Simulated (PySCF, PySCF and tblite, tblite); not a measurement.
# C₃H₃FO₃: telling isomers apart by computed NMR, part 3 of 4

PySCF and tblite. Atoms count from 0. Earlier steps stand in the parts before.

## Step 12: Shieldings, isomer C, conformer 2: PBE0/pcSseg-1

What the job is given:

```
{"job": {"xc": "PBE0", "basis": "pcSseg-1", "kind": "nmr", "pop": false}, "charge": 0, "multiplicity": 1}
O      2.246731     0.722077    -0.221527
C      1.929976    -0.215327     0.423687
O      0.671247    -0.532825     0.829399
C     -0.354746     0.307601     0.472082
F     -0.274674     1.482974     1.133359
C     -1.672285    -0.217409     0.131662
O     -0.780678     0.368558    -0.808436
H      2.594086    -1.000780     0.813878
H     -2.545659     0.376505     0.366302
H     -1.805116    -1.286719     0.038017
```

Log:

```text
coarse grid: 9464 points
cycle   1  E = -440.7899607014  dE =  1.587e+00  |g| = 1.103e+00  |ddm| = 2.908e+00
cycle   2  E = -440.2916042304  dE =  4.984e-01  |g| = 1.993e+00  |ddm| = 1.663e+00
cycle   3  E = -440.9901490448  dE = -6.985e-01  |g| = 3.322e-01  |ddm| = 1.214e+00
cycle   4  E = -441.0087454049  dE = -1.860e-02  |g| = 8.418e-02  |ddm| = 2.166e-01
cycle   5  E = -441.0098681341  dE = -1.123e-03  |g| = 1.712e-02  |ddm| = 4.363e-02
cycle   6  E = -441.0099110523  dE = -4.292e-05  |g| = 8.230e-03  |ddm| = 1.293e-02
cycle   7  E = -441.0099224177  dE = -1.137e-05  |g| = 1.494e-03  |ddm| = 5.295e-03
cycle   8  E = -441.0099227840  dE = -3.664e-07  |g| = 5.608e-04  |ddm| = 1.131e-03
final grid: 94968 points
cycle   9  E = -441.0892370654  dE = -2.090e-05  |g| = 1.394e-02  |ddm| = 1.940e-02
cycle  10  E = -441.0891901571  dE =  4.691e-05  |g| = 2.154e-02  |ddm| = 1.658e-02
cycle  11  E = -441.0892686540  dE = -7.850e-05  |g| = 2.510e-03  |ddm| = 1.089e-02
cycle  12  E = -441.0892697712  dE = -1.117e-06  |g| = 2.955e-04  |ddm| = 1.446e-03
cycle  13  E = -441.0892697830  dE = -1.188e-08  |g| = 1.596e-04  |ddm| = 2.747e-04
cycle  14  E = -441.0892697875  dE = -4.438e-09  |g| = 4.317e-05  |ddm| = 1.162e-04
cycle  15  E = -441.0892697878  dE = -2.690e-10  |g| = 1.080e-05  |ddm| = 2.808e-05
converged SCF energy = -441.0892697878

GIAO shielding tensors (ppm)
atom      isotropic    diamagn.    paramagn.     s11        s22        s33       span
  0 O     -137.263     400.500    -537.763   -429.268   -270.143    287.621    716.890
  1 C       25.624     245.341    -219.717    -85.082     71.460     90.494    175.576
  2 O       87.670     400.218    -312.548    -76.973    167.301    172.683    249.656
  3 C       81.805     242.993    -161.188     40.444     75.629    129.342     88.898
  4 F      304.030     473.771    -169.741    180.641    317.508    413.939    233.298
  5 C      136.854     253.215    -116.361     94.692    139.584    176.286     81.594
  6 O      251.996     396.090    -144.093     92.732    301.545    361.711    268.979
  7 H       23.746      26.079      -2.332     19.311     23.635     28.293      8.983
  8 H       28.669      28.837      -0.169     23.573     26.893     35.540     11.967
  9 H       28.919      30.088      -1.168     23.901     26.980     35.877     11.976
```

It took 10 s on 1 thread of Arm Neoverse V1, shared host.

This run: HOMO -8.70 eV, LUMO -0.51 eV; dipole 3.45 D.

## Step 13: Shieldings, isomer C, conformer 3: PBE0/pcSseg-1

What the job is given:

```
{"job": {"xc": "PBE0", "basis": "pcSseg-1", "kind": "nmr", "pop": false}, "charge": 0, "multiplicity": 1}
O      1.521492     0.953431     0.850396
C      1.735906    -0.042178     0.238842
O      0.850235    -0.815146    -0.403033
C     -0.509254    -0.574297    -0.388010
F     -1.016269    -1.229571    -1.454482
C     -1.223263     0.607991     0.088908
O     -1.228800    -0.656703     0.750689
H      2.725420    -0.499800     0.091129
H     -2.155073     0.864530    -0.400325
H     -0.691510     1.396398     0.603357
```

Log:

```text
coarse grid: 9464 points
cycle   1  E = -440.7924883232  dE =  1.591e+00  |g| = 1.100e+00  |ddm| = 2.899e+00
cycle   2  E = -440.3157724831  dE =  4.767e-01  |g| = 1.963e+00  |ddm| = 1.626e+00
cycle   3  E = -440.9905723435  dE = -6.748e-01  |g| = 3.237e-01  |ddm| = 1.191e+00
cycle   4  E = -441.0082510670  dE = -1.768e-02  |g| = 8.499e-02  |ddm| = 2.254e-01
cycle   5  E = -441.0093921240  dE = -1.141e-03  |g| = 1.801e-02  |ddm| = 4.592e-02
cycle   6  E = -441.0094428768  dE = -5.075e-05  |g| = 8.219e-03  |ddm| = 1.368e-02
cycle   7  E = -441.0094547610  dE = -1.188e-05  |g| = 1.630e-03  |ddm| = 5.519e-03
cycle   8  E = -441.0094552095  dE = -4.485e-07  |g| = 5.617e-04  |ddm| = 1.216e-03
final grid: 94968 points
cycle   9  E = -441.0886716274  dE = -2.172e-05  |g| = 1.370e-02  |ddm| = 2.085e-02
cycle  10  E = -441.0886268026  dE =  4.482e-05  |g| = 2.113e-02  |ddm| = 1.656e-02
cycle  11  E = -441.0887024084  dE = -7.561e-05  |g| = 1.994e-03  |ddm| = 1.067e-02
cycle  12  E = -441.0887030938  dE = -6.854e-07  |g| = 3.104e-04  |ddm| = 1.230e-03
cycle  13  E = -441.0887031075  dE = -1.369e-08  |g| = 1.632e-04  |ddm| = 2.998e-04
cycle  14  E = -441.0887031122  dE = -4.787e-09  |g| = 3.954e-05  |ddm| = 1.134e-04
cycle  15  E = -441.0887031125  dE = -2.296e-10  |g| = 1.023e-05  |ddm| = 2.600e-05
converged SCF energy = -441.0887031125

GIAO shielding tensors (ppm)
atom      isotropic    diamagn.    paramagn.     s11        s22        s33       span
  0 O     -119.655     401.489    -521.144   -417.551   -237.514    296.099    713.650
  1 C       25.606     245.985    -220.379    -83.273     72.340     87.751    171.025
  2 O      106.082     400.573    -294.491    -54.964    145.100    228.109    283.074
  3 C       79.532     243.707    -164.176     35.104     76.308    127.183     92.079
  4 F      305.653     472.560    -166.907    177.844    326.822    412.293    234.449
  5 C      133.024     253.826    -120.802     88.991    141.942    168.137     79.146
  6 O      262.578     397.298    -134.720    118.154    299.083    370.499    252.345
  7 H       23.826      25.954      -2.127     19.133     23.915     28.431      9.298
  8 H       28.554      29.130      -0.576     23.636     26.787     35.239     11.603
  9 H       27.086      30.812      -3.726     20.966     26.675     33.618     12.652
```

Wall time 10 s (1 thread of Arm Neoverse V1, shared host).

This run: HOMO -8.97 eV, LUMO -0.63 eV; dipole 1.27 D.

## Step 14: Averages, isomer C: properties at PBE0/pcSseg-1

What the job is given:

```
{"job": {"study": "conf", "smiles": "O=CO[C@]1(F)CO1", "search": {"seed": 5482, "n_embed": 200, "ff_keep": 26, "window": 2.5, "nmax": 6, "temps": [250, 298.15, 350], "t_ref": 298.15, "order": 0.0005}, "level": {"nmr": {"xc": "PBE0", "basis": "pcSseg-1"}}, "kind": "conf"}, "charge": 0, "multiplicity": 1}
O      1.488241    -0.880217     0.943367
C      1.732325    -0.184012     0.014237
O      0.856449     0.604491    -0.641966
C     -0.431415     0.676810    -0.158077
F     -0.545445     1.732482     0.679350
C     -1.307848    -0.471943     0.047581
O     -1.459605     0.474760    -1.005318
H      2.709896    -0.072394    -0.475524
H     -2.055519    -0.418179     0.827608
H     -0.978198    -1.457144    -0.253785
```

Log:

```text
conformer  sym    E(xTB)   E(DFT)   G(298.15 K)  weight  dipole/D
    1     C1      0.000    0.000    0.000   0.5476    1.366
    2     C1      0.442    0.631    0.516   0.2293    3.446
    3     C1      0.748    0.832    0.532   0.2231    1.275

mean shielding (ppm) by class
class atoms           250 K   298.15 K      350 K
  0 O  0           -125.505   -125.648   -125.739
  1 C  1             24.617     24.706     24.777
  2 O  2             92.501      93.02     93.455
  3 C  3             82.632      82.44     82.285
  4 F  4            303.933    304.026    304.101
  5 C  5            133.708    133.792    133.853
  6 O  6            263.593    263.101    262.725
  7 H  7             23.718     23.724      23.73
  8 H  8              28.47     28.482     28.491
  9 H  9             28.389     28.342     28.302
```

The search (ETKDG and KDG, MMFF94s, GFN2-xTB) embedded 200 structures, kept 3 distinct ones after the force field and 3 after xTB; 3 were carried on (window 2.5 kcal/mol at the search's own energies). Energies: PBE0/pcSseg-1 with D3(BJ).

Conformer by conformer (298 K):

```csv
no.,group,mirror pair,ΔE xTB,ΔE DFT,ΔG,weight (%),μ (D),O0–C1–O2–C3 (°),C1–O2–C3–F4 (°),"A, B, C (GHz)"
1,C1,no,0.00,0.00,0.00,54.8,1.37,4,94,"4.92, 2.28, 2.07"
2,C1,no,0.44,0.63,0.52,22.9,3.45,0,-70,"5.38, 2.22, 2.07"
3,C1,no,0.75,0.83,0.53,22.3,1.27,-3,160,"5.18, 2.37, 1.85"
```

Energies in kcal/mol. ΔG holds xTB vibrations and rotation, symmetry numbers and mirror pairs.

Weights (%) by temperature:

```csv
no.,250 K,298 K,350 K
1,60.2,54.8,50.5
2,21.0,22.9,24.3
3,18.8,22.3,25.2
```

Other ways of weighting, at the same temperature:

```csv
scheme,1,2,3,mean μ (D)
DFT free energy,55,23,22,1.82
"DFT energy, symmetry counted",63,22,15,1.80
DFT energy alone,63,22,15,1.80
"xTB energy, symmetry counted",57,27,16,1.91
xTB free energy,49,28,23,1.93
lowest conformer only,100,0,0,1.37
equal weights,33,33,33,2.03
conformers found from three starts alone,71,0,29,1.34
```

Shifts against references run at the same level (17O H2O 336.1, 19F CFCl3 170.9, 1H TMS 31.72, 13C TMS 186.9 ppm of shielding), by class of atoms, at 298 K:

```csv
atoms,environment,no. 1,no. 2,no. 3,average
C1,ester carbonyl carbon,163.0,161.3,161.3,162.2
C3,three-membered-ring carbon bearing a halogen,103.0,105.1,107.4,104.5
C5,epoxide ring carbon,54.1,50.1,53.9,53.1
H7,hydrogen on an ester carbonyl carbon,8.04,7.97,7.89,7.99
H9,hydrogen on an epoxide ring carbon,3.11,2.80,4.63,3.38
H8,hydrogen on an epoxide ring carbon,3.34,3.05,3.16,3.23
O0,ester carbonyl oxygen,459.3,473.3,455.7,461.7
O2,ester alkoxy oxygen,246.1,248.4,230.0,243.1
O6,ether oxygen,68.1,84.1,73.5,73.0
F4,fluorine on an sp3 carbon,-132.4,-133.1,-134.7,-133.1
```

Effective distances for nuclear Overhauser effects, ⟨r⁻⁶⟩^(−1/6) over all pairs of two classes (Å): H8···H9 1.85; H7···H9 4.03.

## Step 15: GFN2-xTB relaxation, isomer D, conformer 1

What the job is given:

```
{"job": {"xc": "GFN2-xTB", "basis": "xTB", "kind": "relax"}, "charge": 0, "multiplicity": 1}
O     -1.460200     1.846600    -0.062500
C     -0.643900     0.958800    -0.085600
C     -0.923500    -0.518200    -0.148700
O      0.334400    -1.085300    -0.444900
C      1.252400    -0.132600     0.052000
F      1.469300    -0.410900     1.349900
O      0.700400     1.159600    -0.026900
H     -1.614100    -0.734400    -0.965200
H     -1.299900    -0.886500     0.808100
H      2.193900    -0.192400    -0.498800
```

Log:

```text
step      E/eV     max force
  0    -677.39463    2.478
  1    -677.44538    3.350
  2    -677.51068    0.438
  3    -677.51771    0.290
  4    -677.52607    0.154
  5    -677.52788    0.114
  6    -677.53026    0.103
  7    -677.53149    0.077
  8    -677.53206    0.054
  9    -677.53227    0.049
 10    -677.53247    0.044
 11    -677.53270    0.043
 12    -677.53289    0.042
 13    -677.53303    0.042
 14    -677.53317    0.043
 15    -677.53336    0.042
 16    -677.53357    0.047
 17    -677.53376    0.041
 18    -677.53391    0.037
 19    -677.53391    0.037
 20    -677.53397    0.033
 21    -677.53414    0.027
 22    -677.53417    0.032
 23    -677.53423    0.022
 24    -677.53430    0.018
 25    -677.53433    0.020
 26    -677.53436    0.023
 27    -677.53439    0.015
 28    -677.53441    0.016
 29    -677.53443    0.014
 30    -677.53445    0.021
 31    -677.53448    0.022
 32    -677.53451    0.018
 33    -677.53453    0.014
 34    -677.53456    0.014
 35    -677.53458    0.014
 36    -677.53460    0.015
 37    -677.53461    0.013
 38    -677.53462    0.007
 39    -677.53463    0.004
 40    -677.53463    0.002
```

Hardware: 1 thread of Arm Neoverse V1, shared host.

The energy fell by 0.140 eV, and the atoms moved 0.05 Å (root mean square).

## Step 16: Shieldings, isomer D, conformer 1: PBE0/pcSseg-1

What the job is given:

```
{"job": {"xc": "PBE0", "basis": "pcSseg-1", "kind": "nmr", "pop": false}, "charge": 0, "multiplicity": 1}
O     -1.438758     1.880556    -0.027196
C     -0.672157     0.979229    -0.065118
C     -0.938768    -0.520198    -0.162532
O      0.349629    -1.062852    -0.407317
C      1.247261    -0.143728     0.037829
F      1.539420    -0.374929     1.365744
O      0.683365     1.114229    -0.047007
H     -1.598652    -0.772395    -0.992944
H     -1.360768    -0.891350     0.779151
H      2.198311    -0.203908    -0.503137
```

Log:

```text
coarse grid: 9464 points
cycle   1  E = -440.8308949023  dE =  1.539e+00  |g| = 1.139e+00  |ddm| = 2.870e+00
cycle   2  E = -440.3006456744  dE =  5.302e-01  |g| = 2.064e+00  |ddm| = 1.809e+00
cycle   3  E = -441.0408521422  dE = -7.402e-01  |g| = 3.286e-01  |ddm| = 1.353e+00
cycle   4  E = -441.0591129397  dE = -1.826e-02  |g| = 9.133e-02  |ddm| = 2.385e-01
cycle   5  E = -441.0604080838  dE = -1.295e-03  |g| = 2.056e-02  |ddm| = 5.254e-02
cycle   6  E = -441.0604784499  dE = -7.037e-05  |g| = 8.517e-03  |ddm| = 1.587e-02
cycle   7  E = -441.0604905248  dE = -1.207e-05  |g| = 1.758e-03  |ddm| = 5.149e-03
cycle   8  E = -441.0604910718  dE = -5.470e-07  |g| = 4.916e-04  |ddm| = 1.461e-03
final grid: 94968 points
cycle   9  E = -441.1415925236  dE = -2.056e-05  |g| = 1.499e-02  |ddm| = 1.901e-02
cycle  10  E = -441.1415333784  dE =  5.915e-05  |g| = 2.377e-02  |ddm| = 1.958e-02
cycle  11  E = -441.1416292051  dE = -9.583e-05  |g| = 2.724e-03  |ddm| = 1.287e-02
cycle  12  E = -441.1416304895  dE = -1.284e-06  |g| = 3.170e-04  |ddm| = 1.655e-03
cycle  13  E = -441.1416305029  dE = -1.342e-08  |g| = 1.753e-04  |ddm| = 2.834e-04
cycle  14  E = -441.1416305082  dE = -5.313e-09  |g| = 3.141e-05  |ddm| = 1.076e-04
cycle  15  E = -441.1416305083  dE = -1.305e-10  |g| = 1.106e-05  |ddm| = 2.539e-05
converged SCF energy = -441.1416305083

GIAO shielding tensors (ppm)
atom      isotropic    diamagn.    paramagn.     s11        s22        s33       span
  0 O     -100.228     397.152    -497.381   -416.208   -224.662    340.185    756.393
  1 C       13.169     250.217    -237.048    -86.547     46.722     79.333    165.880
  2 C      122.348     250.841    -128.493    102.901    107.140    157.003     54.102
  3 O      235.808     396.165    -160.357    174.632    211.599    321.194    146.562
  4 C       63.621     239.265    -175.643     40.936     74.300     75.629     34.693
  5 F      263.977     474.023    -210.046    162.694    272.279    356.958    194.265
  6 O       68.166     399.979    -331.813    -99.495    109.168    194.825    294.320
  7 H       27.396      28.353      -0.957     23.691     26.114     32.384      8.694
  8 H       27.213      28.694      -1.481     23.545     26.007     32.086      8.541
  9 H       24.875      26.794      -1.919     21.513     23.306     29.808      8.295
```

Run time: 10 s. Hardware: 1 thread of Arm Neoverse V1, shared host.

In short: HOMO -8.79 eV, LUMO -0.57 eV; dipole 2.43 D.

## Step 17: Boltzmann average, isomer D: properties at PBE0/pcSseg-1

What the job is given:

```
{"job": {"study": "conf", "smiles": "O=C1CO[C@H](F)O1", "search": {"seed": 5482, "n_embed": 200, "ff_keep": 26, "window": 2.5, "nmax": 6, "temps": [250, 298.15, 350], "t_ref": 298.15, "order": 0.0005}, "level": {"nmr": {"xc": "PBE0", "basis": "pcSseg-1"}}, "kind": "conf"}, "charge": 0, "multiplicity": 1}
O     -1.438758     1.880556    -0.027196
C     -0.672157     0.979229    -0.065118
C     -0.938768    -0.520198    -0.162532
O      0.349629    -1.062852    -0.407317
C      1.247261    -0.143728     0.037829
F      1.539420    -0.374929     1.365744
O      0.683365     1.114229    -0.047007
H     -1.598652    -0.772395    -0.992944
H     -1.360768    -0.891350     0.779151
H      2.198311    -0.203908    -0.503137
```

Log:

```text
conformer  sym    E(xTB)   E(DFT)   G(298.15 K)  weight  dipole/D
    1     C1      0.000    0.000    0.000   1.0000    2.425

mean shielding (ppm) by class
class atoms           250 K   298.15 K      350 K
  0 O  0           -100.228   -100.228   -100.228
  1 C  1             13.169     13.169     13.169
  2 C  2            122.348    122.348    122.348
  3 O  3            235.809    235.809    235.809
  4 C  4             63.621     63.621     63.621
  5 F  5            263.977    263.977    263.977
  6 O  6             68.166     68.166     68.166
  7 H  7             27.396     27.396     27.396
  8 H  8             27.213     27.213     27.213
  9 H  9             24.875     24.875     24.875
```

The search (ETKDG and KDG, MMFF94s, GFN2-xTB) embedded 200 structures, kept 1 distinct ones after the force field and 1 after xTB; 1 was carried on (window 2.5 kcal/mol at the search's own energies). Energies: PBE0/pcSseg-1 with D3(BJ).

The conformers at 298 K:

```csv
no.,group,mirror pair,ΔE xTB,ΔE DFT,ΔG,weight (%),μ (D),"A, B, C (GHz)"
1,C1,no,0.00,0.00,0.00,100.0,2.42,"5.46, 2.47, 2.01"
```

Energies in kcal/mol. ΔG holds xTB vibrations and rotation, symmetry numbers and mirror pairs.

Shifts against references run at the same level (17O H2O 336.1, 19F CFCl3 170.9, 1H TMS 31.72, 13C TMS 186.9 ppm of shielding), by class of atoms, at 298 K:

```csv
atoms,environment,average
C1,ester carbonyl carbon,173.8
C4,sp3 carbon bearing two oxygens,123.3
C2,"sp3 CH2 bonded to O, α to a carbonyl",64.6
H9,hydrogen on an sp3 carbon bearing two oxygens,6.84
H8,"hydrogen on an sp3 CH2 bonded to O, α to a carbonyl",4.50
H7,"hydrogen on an sp3 CH2 bonded to O, α to a carbonyl",4.32
O0,ester carbonyl oxygen,436.3
O6,ester alkoxy oxygen,267.9
O3,ether oxygen,100.3
F5,fluorine on an sp3 carbon,-93.0
```

Effective distances for nuclear Overhauser effects, ⟨r⁻⁶⟩^(−1/6) over all pairs of two classes (Å): H7···H8 1.79; H8···H9 3.84; H7···H9 3.87.

## Step 18: GFN2-xTB relaxation, isomer E, conformer 1

What the job is given:

```
{"job": {"xc": "GFN2-xTB", "basis": "xTB", "kind": "relax"}, "charge": 0, "multiplicity": 1}
O      1.963200    -1.525900    -0.325800
C      1.921700    -0.299400    -0.295200
O      0.857000     0.466200    -0.007800
C     -0.362500    -0.222100     0.329700
O     -0.777600    -0.098500     1.715900
C     -1.530400     0.626200     0.732000
F     -2.794600     0.168400     0.437500
H      2.799200     0.350200    -0.480000
H     -0.593200    -1.162300    -0.169300
H     -1.473800     1.702000     0.706100
```

Log:

```text
step      E/eV     max force
  0    -675.85824    3.227
  1    -676.00923    4.023
  2    -676.10209    1.124
  3    -676.12632    0.573
  4    -676.13869    0.305
  5    -676.14951    0.328
  6    -676.15502    0.225
  7    -676.15892    0.134
  8    -676.16040    0.108
  9    -676.16136    0.094
 10    -676.16210    0.077
 11    -676.16273    0.061
 12    -676.16325    0.070
 13    -676.16368    0.066
 14    -676.16399    0.049
 15    -676.16418    0.041
 16    -676.16430    0.041
 17    -676.16439    0.037
 18    -676.16439    0.037
 19    -676.16443    0.029
 20    -676.16448    0.027
 21    -676.16450    0.022
 22    -676.16454    0.030
 23    -676.16464    0.027
 24    -676.16469    0.031
 25    -676.16477    0.029
 26    -676.16483    0.033
 27    -676.16490    0.029
 28    -676.16497    0.028
 29    -676.16506    0.031
 30    -676.16516    0.029
 31    -676.16525    0.036
 32    -676.16533    0.039
 33    -676.16542    0.030
 34    -676.16551    0.030
 35    -676.16557    0.022
 36    -676.16561    0.023
 37    -676.16564    0.023
 38    -676.16571    0.026
 39    -676.16581    0.033
 40    -676.16596    0.043
 41    -676.16615    0.048
 42    -676.16639    0.046
 43    -676.16667    0.069
 44    -676.16695    0.069
 45    -676.16716    0.054
 46    -676.16730    0.030
 47    -676.16741    0.031
 48    -676.16749    0.070
 49    -676.16754    0.060
 50    -676.16762    0.021
 51    -676.16765    0.016
 52    -676.16767    0.012
 53    -676.16768    0.010
 54    -676.16769    0.006
 55    -676.16770    0.007
 56    -676.16771    0.006
 57    -676.16771    0.006
 58    -676.16771    0.005
 59    -676.16772    0.003
```

The energy fell by 0.309 eV, and the atoms moved 0.13 Å (root mean square).

## Step 19: Shieldings, isomer E, conformer 1: PBE0/pcSseg-1

What the job is given:

```
{"job": {"xc": "PBE0", "basis": "pcSseg-1", "kind": "nmr", "pop": false}, "charge": 0, "multiplicity": 1}
O      1.848108    -1.486636    -0.532157
C      1.881282    -0.319293    -0.310507
O      0.867433     0.437405     0.131089
C     -0.340490    -0.206521     0.407501
O     -0.842312    -0.033969     1.694612
C     -1.508754     0.623114     0.688400
F     -2.729676     0.146036     0.373083
H      2.753001     0.336329    -0.452571
H     -0.433567    -1.198712    -0.025527
H     -1.486143     1.706900     0.669067
```

Log:

```text
coarse grid: 9464 points
cycle   1  E = -440.8086198689  dE =  1.557e+00  |g| = 1.068e+00  |ddm| = 2.910e+00
cycle   2  E = -440.3589211241  dE =  4.497e-01  |g| = 1.898e+00  |ddm| = 1.738e+00
cycle   3  E = -440.9948292882  dE = -6.359e-01  |g| = 3.072e-01  |ddm| = 1.265e+00
cycle   4  E = -441.0105831497  dE = -1.575e-02  |g| = 9.054e-02  |ddm| = 2.199e-01
cycle   5  E = -441.0119224021  dE = -1.339e-03  |g| = 1.333e-02  |ddm| = 4.805e-02
cycle   6  E = -441.0119441702  dE = -2.177e-05  |g| = 8.042e-03  |ddm| = 1.221e-02
cycle   7  E = -441.0119546565  dE = -1.049e-05  |g| = 1.281e-03  |ddm| = 5.486e-03
cycle   8  E = -441.0119549216  dE = -2.651e-07  |g| = 5.195e-04  |ddm| = 1.033e-03
final grid: 94968 points
cycle   9  E = -441.0909287147  dE = -2.008e-05  |g| = 1.377e-02  |ddm| = 2.277e-02
cycle  10  E = -441.0908836771  dE =  4.504e-05  |g| = 2.125e-02  |ddm| = 1.711e-02
cycle  11  E = -441.0909594939  dE = -7.582e-05  |g| = 2.062e-03  |ddm| = 1.109e-02
cycle  12  E = -441.0909602349  dE = -7.410e-07  |g| = 3.021e-04  |ddm| = 1.260e-03
cycle  13  E = -441.0909602483  dE = -1.339e-08  |g| = 1.391e-04  |ddm| = 2.704e-04
cycle  14  E = -441.0909602518  dE = -3.541e-09  |g| = 4.355e-05  |ddm| = 1.137e-04
cycle  15  E = -441.0909602521  dE = -2.822e-10  |g| = 1.075e-05  |ddm| = 3.008e-05
converged SCF energy = -441.0909602521

GIAO shielding tensors (ppm)
atom      isotropic    diamagn.    paramagn.     s11        s22        s33       span
  0 O     -108.847     400.651    -509.498   -401.758   -235.368    310.584    712.342
  1 C       21.970     245.728    -223.758    -84.207     73.874     76.244    160.451
  2 O      102.809     400.283    -297.474    -51.863    155.439    204.853    256.716
  3 C      115.712     247.100    -131.387     61.464    112.661    173.011    111.547
  4 O      224.651     397.096    -172.444    105.624    158.214    410.117    304.493
  5 C       98.484     248.592    -150.109     48.424     79.686    167.340    118.916
  6 F      347.901     469.843    -121.942    258.775    368.315    416.614    157.839
  7 H       23.583      26.214      -2.631     19.242     23.702     27.806      8.564
  8 H       25.564      30.622      -5.058     19.348     27.125     30.218     10.870
  9 H       26.235      28.909      -2.675     20.715     26.483     31.506     10.791
```

Wall time 10 s (1 thread of Arm Neoverse V1, shared host).

This run: HOMO -8.81 eV, LUMO -0.47 eV; dipole 2.48 D.

[end of part 3 of 4]
